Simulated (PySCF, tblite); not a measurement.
# C₅H₁₁BO: geometry, infrared bands and NMR shifts

What infrared bands and NMR shifts should C₅H₁₁BO (`CO[C@@H]1CBCC1`) show?

Computed with tblite 0.8.0 and PySCF 2.14.0, with density-fitted response routines of our own, on a single molecule in the gas phase. Atoms count from 0, in the outputs and in this text.

## Step 1: Starting geometry

18 atoms, charge 0, multiplicity 1; geometry from: force field or distance geometry start.

Bonds of the start (Å): C0–O1 1.39, O1–C2 1.37, C2–C3 1.51, C3–B4 1.57, B4–C5 1.61, C5–C6 1.52, C6–C2 1.51, C0–H7 1.11, C0–H8 1.10, C0–H9 1.11, C2–H10 1.12, C3–H11 1.12, C3–H12 1.09, B4–H13 1.20, C5–H14 1.12, C5–H15 1.08, C6–H16 1.09, C6–H17 1.09.

## Step 2: Geometry optimisation with GFN2-xTB

Job settings and geometry (Å):

```
{"job": {"kind": "relax", "xc": "GFN2-xTB", "basis": "xTB"}, "charge": 0, "multiplicity": 1}
C      2.495300    -0.491600     0.446200
O      1.449400    -0.753000    -0.438300
C      0.295900    -0.067900    -0.147000
C     -0.829700    -1.048400     0.045800
B     -2.135800    -0.225500    -0.244900
C     -1.605700     1.142500    -0.897400
C     -0.175900     0.806300    -1.284900
H      3.417200    -1.060500     0.195900
H      2.283500    -0.699400     1.506800
H      2.687900     0.604100     0.387100
H      0.418400     0.589300     0.751100
H     -0.838200    -1.449300     1.095200
H     -0.683300    -1.872900    -0.658900
H     -3.178100    -0.720700    -0.559500
H     -1.561600     1.971300    -0.146100
H     -2.201200     1.369700    -1.764000
H     -0.240500     0.180800    -2.175900
H      0.393600     1.731700    -1.387600
```

On the command line:

```
$ OMP_NUM_THREADS=1 python probes_run.py task.json out
```

One launch serves the whole session: the jobs run in the order shown.

What it wrote:

```text
step      E/eV     max force
  0    -587.08040    2.103
  1    -587.28751    1.065
  2    -587.39019    0.583
  3    -587.45781    0.583
  4    -587.50466    0.551
  5    -587.53506    0.327
  6    -587.55301    0.312
  7    -587.56781    0.299
  8    -587.58033    0.268
  9    -587.59019    0.219
 10    -587.59798    0.183
 11    -587.60577    0.186
 12    -587.61413    0.248
 13    -587.62080    0.220
 14    -587.62440    0.116
 15    -587.62662    0.108
 16    -587.62854    0.103
 17    -587.63016    0.115
 18    -587.63156    0.095
 19    -587.63295    0.107
 20    -587.63464    0.102
 21    -587.63661    0.121
 22    -587.63847    0.108
 23    -587.63990    0.079
 24    -587.64107    0.091
 25    -587.64225    0.092
 26    -587.64342    0.091
 27    -587.64457    0.092
 28    -587.64582    0.086
 29    -587.64734    0.096
 30    -587.64914    0.098
 31    -587.65101    0.096
 32    -587.65263    0.091
 33    -587.65393    0.078
 34    -587.65493    0.069
 35    -587.65567    0.057
 36    -587.65620    0.048
 37    -587.65662    0.051
 38    -587.65695    0.039
 39    -587.65719    0.036
 40    -587.65738    0.032
 41    -587.65757    0.038
 42    -587.65776    0.032
 43    -587.65792    0.026
 44    -587.65804    0.029
 45    -587.65816    0.033
 46    -587.65830    0.039
 47    -587.65846    0.034
 48    -587.65861    0.028
 49    -587.65871    0.025
 50    -587.65881    0.023
 51    -587.65894    0.029
 52    -587.65913    0.036
 53    -587.65931    0.036
 54    -587.65945    0.031
 55    -587.65956    0.028
 56    -587.65968    0.027
 57    -587.65984    0.031
 58    -587.66007    0.040
 59    -587.66045    0.057
 60    -587.66112    0.074
 61    -587.66226    0.108
 62    -587.66368    0.136
 63    -587.66562    0.111
 64    -587.66706    0.254
 65    -587.66996    0.150
 66    -587.67297    0.126
 67    -587.67741    0.468
 68    -587.68099    0.141
 69    -587.68417    0.095
 70    -587.68779    0.311
 71    -587.69106    0.243
 72    -587.69659    0.099
 73    -587.69787    0.083
 74    -587.69964    0.123
 75    -587.70134    0.101
 76    -587.70280    0.078
 77    -587.70411    0.072
 78    -587.70461    0.061
 79    -587.70539    0.065
 80    -587.70587    0.068
 81    -587.70635    0.069
 82    -587.70676    0.063
 83    -587.70721    0.056
 84    -587.70769    0.050
 85    -587.70821    0.049
 86    -587.70872    0.048
 87    -587.70917    0.056
 88    -587.70968    0.067
 89    -587.71030    0.060
 90    -587.71138    0.057
 91    -587.71222    0.059
 92    -587.71336    0.065
 93    -587.71434    0.078
 94    -587.71510    0.079
 95    -587.71581    0.100
 96    -587.71674    0.060
 97    -587.71811    0.081
 98    -587.71865    0.053
 99    -587.71921    0.046
100    -587.71965    0.040
101    -587.72025    0.050
102    -587.72077    0.044
103    -587.72099    0.040
104    -587.72117    0.031
105    -587.72125    0.024
106    -587.72136    0.018
107    -587.72139    0.018
108    -587.72144    0.016
109    -587.72147    0.012
110    -587.72150    0.008
```

Step by step: (not every step is listed)

```csv
step,energy from step 0 (eV),largest force (eV/Å)
0,0.0000,2.1028
1,-0.2071,1.0653
2,-0.3098,0.5831
3,-0.3774,0.5828
4,-0.4243,0.5509
5,-0.4547,0.3270
6,-0.4726,0.3117
7,-0.4874,0.2990
8,-0.4999,0.2684
17,-0.5498,0.1150
26,-0.5630,0.0906
35,-0.5753,0.0572
44,-0.5776,0.0287
53,-0.5789,0.0364
62,-0.5833,0.1359
71,-0.6107,0.2426
80,-0.6255,0.0681
89,-0.6299,0.0595
98,-0.6382,0.0535
105,-0.6409,0.0239
106,-0.6410,0.0181
107,-0.6410,0.0178
108,-0.6410,0.0157
109,-0.6411,0.0121
110,-0.6411,0.0079
```

Close pairs (by a distance rule), those that changed most:

```csv
bond,before (Å),after (Å),change (Å)
O1–C2,1.373,1.415,+0.042
C3–H11,1.123,1.089,-0.034
C2–C3,1.505,1.537,+0.032
B4–C5,1.606,1.574,-0.032
C2–C6,1.511,1.540,+0.030
B4–H13,1.196,1.166,-0.030
C5–H14,1.120,1.095,-0.024
C0–H7,1.112,1.089,-0.023
```

The end geometry stands in the next job.

## Step 3: Vibrational analysis with GFN2-xTB

Job settings and geometry (Å):

```
{"job": {"kind": "ir", "xc": "GFN2-xTB", "basis": "xTB"}, "charge": 0, "multiplicity": 1}
C      2.560150    -0.325688     0.187209
O      1.358273    -1.011271    -0.038466
C      0.192251    -0.229977     0.138351
C     -1.038721    -1.148773     0.079765
B     -2.201423    -0.267620    -0.494483
C     -1.548830     1.079242    -0.982306
C     -0.035012     0.821438    -0.964198
H      3.356132    -1.065416     0.117592
H      2.576320     0.131476     1.185505
H      2.731798     0.457749    -0.560080
H      0.238512     0.273766     1.119466
H     -1.208261    -1.655917     1.028799
H     -0.807168    -1.939912    -0.640308
H     -3.331167    -0.553567    -0.544570
H     -1.790566     1.858390    -0.251833
H     -1.880490     1.466491    -1.946136
H      0.276650     0.385060    -1.915270
H      0.542793     1.730845    -0.795454
```

What it wrote:

```text
mode    cm-1     km/mol
  1      89.6      1.42
  2     116.2      2.51
  3     177.8      4.44
  4     200.3      0.79
  5     255.3      7.50
  6     409.1      1.06
  7     438.2      5.42
  8     495.3      2.32
  9     529.1      1.55
 10     594.4      9.84
 11     689.4      3.42
 12     822.3     80.67
 13     840.7     69.36
 14     887.3     16.01
 15     903.2      3.15
 16     910.1      6.39
 17    1007.6     32.25
 18    1033.6      4.40
 19    1049.1     10.56
 20    1103.4      3.66
 21    1109.9     76.97
 22    1129.1     76.30
 23    1136.5     52.95
 24    1144.9     46.55
 25    1181.5      7.21
 26    1204.9     10.79
 27    1235.7     41.93
 28    1261.5     12.54
 29    1292.4      5.19
 30    1302.0     15.19
 31    1338.7     38.80
 32    1408.0      0.96
 33    1437.7     17.61
 34    1451.7     12.40
 35    1473.4      4.25
 36    1492.9      1.43
 37    1495.5      2.32
 38    2677.3    146.97
 39    2814.3     80.72
 40    2888.9     63.62
 41    2919.8     48.16
 42    2936.7     19.16
 43    2949.7     13.51
 44    2979.3     68.42
 45    2987.3     40.12
 46    2995.5     39.48
 47    3002.8     43.20
 48    3018.6     25.87
```

Which atoms move in the most intense modes:

```csv
cm⁻¹,km/mol,atoms
822,80.7,"H13 32 %, B4 15 %, C3 13 %"
841,69.4,"H13 47 %, B4 14 %"
1110,77.0,"O1 47 %, C0 24 %, C2 15 %"
1129,76.3,"B4 23 %, H8 15 %"
2677,147.0,H13 92 %
2814,80.7,H10 93 %
2889,63.6,"H8 76 %, H9 16 %"
2979,68.4,"H16 45 %, H17 42 %"
```

## Step 4: Nuclear shieldings: PBE0/pcSseg-1

Settings changed since step 3:

```diff
@@ -1,2 +1,2 @@
-{"job": {"kind": "ir", "xc": "GFN2-xTB", "basis": "xTB"}, "charge": 0, "multiplicity": 1}
+{"job": {"kind": "nmr", "xc": "PBE0", "basis": "pcSseg-1"}, "charge": 0, "multiplicity": 1}
 C      2.560150    -0.325688     0.187209
```

Level: GIAO PBE0/pcSseg-1 NMR shielding, non-relativistic, gas phase.

What it wrote:

```text
coarse grid: 14424 points
cycle   1  E = -296.6742132941  dE =  7.776e-01  |g| = 6.192e-01  |ddm| = 3.590e+00
cycle   2  E = -296.6202529504  dE =  5.396e-02  |g| = 8.302e-01  |ddm| = 1.342e+00
cycle   3  E = -296.7559261271  dE = -1.357e-01  |g| = 9.172e-02  |ddm| = 8.528e-01
cycle   4  E = -296.7572243385  dE = -1.298e-03  |g| = 3.883e-02  |ddm| = 9.142e-02
cycle   5  E = -296.7575556741  dE = -3.313e-04  |g| = 5.480e-03  |ddm| = 3.616e-02
cycle   6  E = -296.7575615237  dE = -5.850e-06  |g| = 2.076e-03  |ddm| = 6.567e-03
final grid: 137552 points
cycle   7  E = -296.8092827449  dE = -3.405e-05  |g| = 1.262e-02  |ddm| = 3.160e-02
cycle   8  E = -296.8092502025  dE =  3.254e-05  |g| = 1.818e-02  |ddm| = 2.268e-02
cycle   9  E = -296.8093164417  dE = -6.624e-05  |g| = 1.370e-03  |ddm| = 1.372e-02
cycle  10  E = -296.8093168440  dE = -4.023e-07  |g| = 2.125e-04  |ddm| = 1.494e-03
cycle  11  E = -296.8093168523  dE = -8.337e-09  |g| = 6.451e-05  |ddm| = 2.337e-04
cycle  12  E = -296.8093168532  dE = -8.514e-10  |g| = 2.256e-05  |ddm| = 6.544e-05
converged SCF energy = -296.8093168532

GIAO shielding tensors (ppm)
atom      isotropic    diamagn.    paramagn.     s11        s22        s33       span
  0 C      127.222     244.646    -117.424     95.254    104.062    182.350     87.095
  1 O      282.264     396.883    -114.619    243.336    267.627    335.829     92.493
  2 C       96.827     247.420    -150.594     56.891     86.857    146.733     89.842
  3 C      142.848     251.389    -108.540    122.897    147.413    158.235     35.338
  4 B        6.045     189.687    -183.642    -69.150    -29.463    116.749    185.898
  5 C      156.133     252.615     -96.482    139.915    156.254    172.230     32.315
  6 C      152.806     251.482     -98.676    129.899    153.951    174.568     44.668
  7 H       27.845      28.367      -0.522     23.789     25.429     34.316     10.526
  8 H       28.477      29.792      -1.314     24.877     26.023     34.532      9.655
  9 H       28.148      30.135      -1.987     23.922     26.565     33.957     10.035
 10 H       27.872      33.833      -5.961     26.383     27.475     29.758      3.375
 11 H       29.284      30.350      -1.066     24.947     28.181     34.723      9.775
 12 H       30.354      30.453      -0.099     25.807     29.563     35.691      9.884
 13 H       23.462      28.976      -5.514     18.045     25.248     27.092      9.047
 14 H       30.720      30.244       0.475     25.090     29.199     37.870     12.780
 15 H       29.678      29.099       0.579     24.786     28.253     35.994     11.207
 16 H       30.401      32.818      -2.417     25.946     30.350     34.908      8.962
 17 H       29.215      32.760      -3.546     24.015     29.589     34.039     10.025
```

Run time: 23 s. Hardware: 1 thread of Intel Xeon Platinum 8375C at 2.90GHz, shared host; peak memory 0.78 GiB.

The references, computed at this level on geometries of the same kind, shield at (ppm): 1H TMS 31.72, 13C TMS 186.9, 17O H2O 336.1, 11B BF3·OEt2 100.1. Their shielding less the atom's gives the shift. The references are single molecules in the gas phase, so shifts against H2O, NH3, PH3, H3PO4 or CFCl3 are not on the usual liquid scales and can be off by tens of ppm. Atoms listed in one row are averaged.

```csv
atoms,environment,σ (ppm),δ (ppm),δ scaled to CDCl3
C2,sp3 CH bonded to O,96.8,90.1,86.0
C0,methyl carbon bonded to O,127.2,59.7,56.4
C3,sp3 CH2 bonded to B,142.8,44.1,41.1
C6,sp3 CH2 in a ring,152.8,34.1,31.4
C5,sp3 CH2 bonded to B,156.1,30.8,28.1
H13,"hydrogen on a boron bonded to 2 C, in a 5-membered ring",23.46,8.26,–
H10,hydrogen on an sp3 CH bonded to O,27.87,3.84,3.73
"H7, H8, H9",hydrogen on a methyl carbon bonded to O,28.16,3.56,3.46
H17,hydrogen on an sp3 CH2 in a ring,29.21,2.50,2.46
H11,hydrogen on an sp3 CH2 bonded to B,29.28,2.43,2.40
H15,hydrogen on an sp3 CH2 bonded to B,29.68,2.04,2.03
H12,hydrogen on an sp3 CH2 bonded to B,30.35,1.36,1.39
H16,hydrogen on an sp3 CH2 in a ring,30.40,1.32,1.35
H14,hydrogen on an sp3 CH2 bonded to B,30.72,1.00,1.05
O1,ether oxygen,282.3,53.8,–
B4,"boron bonded to 2 C, H, in a 5-membered ring",6.0,94.0,–
```

The scaled column applies a straight-line fit of computed shieldings to shifts measured in CDCl3 (root-mean-square error 0.16 ppm for H, 1.9 ppm for C).

Charges from the same density, by scheme (e):

```csv
atoms,Mulliken,IAO,Hirshfeld,ESP fit
C0,-0.02,-0.20,-0.04,-0.10
O1,-0.51,-0.39,-0.14,-0.46
C2,0.03,0.10,0.04,0.54
C3,-0.42,-0.42,-0.15,-0.54
B4,0.40,0.20,0.18,0.47
C5,-0.47,-0.41,-0.14,-0.44
C6,-0.20,-0.28,-0.08,0.01
```

Mayer bond orders: C0–O1 0.94, O1–C2 0.91, C2–C3 1.03, C3–B4 1.00, B4–C5 0.98, C5–C6 1.05, C6–C2 1.00.

Ring of atoms C2, C3, B4, C5, C6: NICS(0) 0.8, NICS(1) -3.1, NICS(1)zz -2.0 ppm (means of both faces).

## Step 5: Outcome

| quantity | value |
| --- | --- |
| strongest single infrared mode (GFN2-xTB) | 2677 cm⁻¹, 147 km/mol |
| zero-point energy (GFN2-xTB) | 95.5 kcal/mol |
| 13C shifts against TMS (PBE0/pcSseg-1) | 90.1, 59.7, 44.1, 34.1, 30.8 ppm |
| 1H shifts against TMS (PBE0/pcSseg-1, means over atoms taken as alike) | 8.26, 3.84, 3.56, 2.50, 2.43, 2.04, 1.36, 1.32, 1.00 ppm |
| 17O shifts against H2O (PBE0/pcSseg-1) | 53.8 ppm |
| 11B shifts against BF3·OEt2 (PBE0/pcSseg-1) | 94.0 ppm |

What this shows: Relaxing lowered the energy by 0.641 eV in 110 steps; the close pair that moved most is O1–C2, from 1.373 to 1.415 Å. No mode is imaginary among the 48: a minimum at this level. The strongest single mode, at 2677 cm⁻¹, moves mainly H13. GFN2-xTB is a fitted tight-binding method: band positions and strengths are rough. Its intensities can rank the bands wrongly. At PBE0/pcSseg-1: The widest tensor belongs to B4: span 186 ppm, with a paramagnetic part of -184 ppm.
